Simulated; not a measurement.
# Al8C: the cost of one run

Computed with an electronic-structure code (DFT PBE, scalar-relativistic, plane waves, PAW, unless a step's input says otherwise).

30 further runs of the same task are left out: 30 set aside as unsound or not needed.

### Step 1. Starting point

Symmetry: P3m1, No. 156, trigonal system. Conventional cell: a = 2.854 Å, b = 2.854 Å, c = 33.476 Å, α = 90.00°, β = 90.00°, γ = 120.00°. Al (site symmetry 3m) is surrounded by 9 Al at 2.85 to 2.87 Å. Al (site symmetry 3m) is surrounded by 12 Al at 2.85 to 2.87 Å. Al (site symmetry 3m) has 12 Al at 2.85 to 2.88 Å as nearest neighbours. Around Al (site symmetry 3m) lie 12 Al at 2.85 to 2.91 Å. Al (site symmetry 3m) is surrounded by 1 C at 1.38 Å. Only part of the 9 independent sites is listed.

Structure file:

```
Al C
1.0
     2.85432    0.00000    0.00000
    -1.42716    2.47192    0.00000
     0.00000    0.00000   33.47606
Al C
8 1
Direct
  0.33333 0.66667 0.11949
  0.00000 0.00000 0.18956
  0.66667 0.33333 0.25964
  0.00000 0.00000 0.32971
  0.33333 0.66667 0.39922
  0.00000 0.00000 0.46965
  0.66667 0.33333 0.54010
  0.00000 0.00000 0.61166
  0.00000 0.00000 0.65289
```

This is the geometry of the first run shown, built on a cell relaxed beforehand with the same method.

### Step 2. Plan of the line

Atoms count from 1 in the order of the input.

C is moved along a line over the surface and along the normal, above a rigid substrate.

- position of C9 along the long diagonal of the hexagonal surface cell, from above Al8: 9 values from 0.00 to 4.39 Å, periodic
- height of C9 above the plane of Al8: 8 values from 0.63 to 3.73 Å

Nothing else is relaxed. Points are written as (first, second).

### Step 3. Point (0.00 Å, 1.38 Å)

The cell repeats along c, and a dipole correction in the vacuum removes the field between the copies.

Contents of input.yaml:

```yaml
crystal:
  lattice:
    - [2.854322333, 0.0, 0.0]
    - [-1.4271611665, 2.471915651, 0.0]
    - [0.0, 0.0, 33.4760593533]
  atoms:
    - { symbol: Al, position: [0.3333333333, 0.6666666667, 0.119488377] }
    - { symbol: Al, position: [0.0, 0.0, 0.1895622803] }
    - { symbol: Al, position: [0.6666666667, 0.3333333333, 0.2596361837] }
    - { symbol: Al, position: [0.0, 0.0, 0.3297100869] }
    - { symbol: Al, position: [0.3333333333, 0.6666666667, 0.3992195594] }
    - { symbol: Al, position: [0.0, 0.0, 0.469653648] }
    - { symbol: Al, position: [0.6666666667, 0.3333333333, 0.540099681] }
    - { symbol: Al, position: [0.0, 0.0, 0.6116627748] }
    - { symbol: C, position: [0.0, 0.0, 0.6528862649] }
basis:
  ecutwfc: 420
kpoints:
  mp_grid: { grid: [9, 9, 1] }
hamiltonian:
  xc: pbe
scf:
  occupations: { method: gaussian, width: 0.1 }
output:
  forces: true
  eigenvalues: true
efield:
  axis: 3
  dipole_correction: true
  ramp_width: 0.04
```

The run is started by

```bash
dft run input.yaml --threads 1 --pin off --max-ram 3072MiB --backend cpu --events-out ev --progress --plain --runs-dir out
```

Q: Estimate wall time and peak memory on 1 thread of Arm Neoverse V1, shared host.

About 7.7 s, with a peak of 0.36 GiB.
